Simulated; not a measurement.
**C: one candidate structure**

Where does C go from the start given, F type (C2/c, No. 15)?

Program: an electronic-structure code. Level of theory: DFT PBE, scalar-relativistic, plane waves, PAW. These are calculated values, not measurements.

### 1 The starting structure

The structure is monoclinic, space group C2/c (No. 15). The conventional cell has a = 5.084 Å, b = 3.032 Å, c = 6.729 Å, α = 90.00°, β = 102.17°, γ = 90.00°. Around C (site symmetry 1) lie 1 C at 1.38 Å.

Structure file:

```
C
1.0
     2.54198   -1.51594    0.00000
     2.54198    1.51594    0.00000
    -1.41863    0.00000    6.57808
C
4
Direct
  0.96800 0.60200 0.09970
  0.39800 0.03200 0.40030
  0.03200 0.39800 0.90030
  0.60200 0.96800 0.59970
```

### 2 Probe: one point at the start

Input file input.yaml:

```yaml
crystal:
  lattice:
    - [2.5419781491, -1.5159433326, 0.0]
    - [2.5419781491, 1.5159433326, 0.0]
    - [-1.4186271655, 0.0, 6.578075593]
  atoms:
    - { symbol: C, position: [0.968, 0.602, 0.0997] }
    - { symbol: C, position: [0.398, 0.032, 0.4003] }
    - { symbol: C, position: [0.032, 0.398, 0.9003] }
    - { symbol: C, position: [0.602, 0.968, 0.5997] }
basis:
  ecutwfc: 420
kpoints:
  mp_grid: { grid: [8, 8, 4] }
hamiltonian:
  xc: pbe
scf:
  occupations: { method: gaussian, width: 0.1 }
  lower_state_search: "off"
output:
  forces: true
  stress: true
  eigenvalues: true
```

Log, shortened:

```text
Warning: RAYON_NUM_THREADS=1 ignored (pool sized by the plan → 1); use --threads N
[...]
Pseudopotentials: kind: paw
Pseudopotential: C, paw, valence charge 4, recommended cutoff 420 eV (normal), C.paw
Functional definition: PBE
[...]
Crystal: 4 atoms, lattice volume = 50.697 Å³
Basis set: ecut = 420 eV, 973 PW (Γ), exchange–correlation on 40×40×90 points (8 copies of the dense FFT grid, shifted against one another)
Bands: 12, of which v1, the nominal top of the filled ones, is band 8 counted from 1 (7 counted from 0)
Symmetry: 4 space group operations
Space group: C2/c (ITA 15), of the structure as read, at distance tolerance 3.7e-5 Å
k-points: 78 of 256
[...]
SCF converged after 6 iterations
Free energy (F): -987.848412 eV
[...]
E sigma→0 (E₀):  -987.837815 eV
Entropy (-TS):   -0.021193 eV (-5.298 meV/atom)
Fermi energy:    1.883346 eV
[...]
--- Forces (eV/Å), atoms counted from 1 ---
  atom   1  C     -0.15855381    -0.40763080    -1.05523397
  atom   2  C      0.15855381    -0.40763080     1.05523397
  atom   3  C      0.15855381     0.40763080     1.05523397
  atom   4  C     -0.15855381     0.40763080    -1.05523397
[...]
--- Stress (GPa, compression-positive) ---
       -7.447247      -0.000000       0.012029
       -0.000000      -8.429361       0.000000
        0.012029       0.000000     -28.150111
  P = ⅓ Tr σ = -14.6756 GPa (-146.756 kbar)
--- Band table (eV; the first three rows and the last of 78) ---
  k-point 0: bands = ["-12.2138", "-11.5146", "-5.4546", "-1.8434", "-0.0289", "2.4909", "2.6024", "2.9573", "2.9911", "3.4204", "7.5619", "7.8832"]
[...]
```

Run time: 1.9 s. Hardware: 1 thread of an x86-64 CPU, shared host; peak memory 0.4 GiB.

Read-out: pressure -14.7 GPa, largest force 1.14 eV/Å, gap on this mesh none (metal). Stress or forces are large, so a loose relaxation on a coarse mesh comes first.

[end of part 1 of 4]
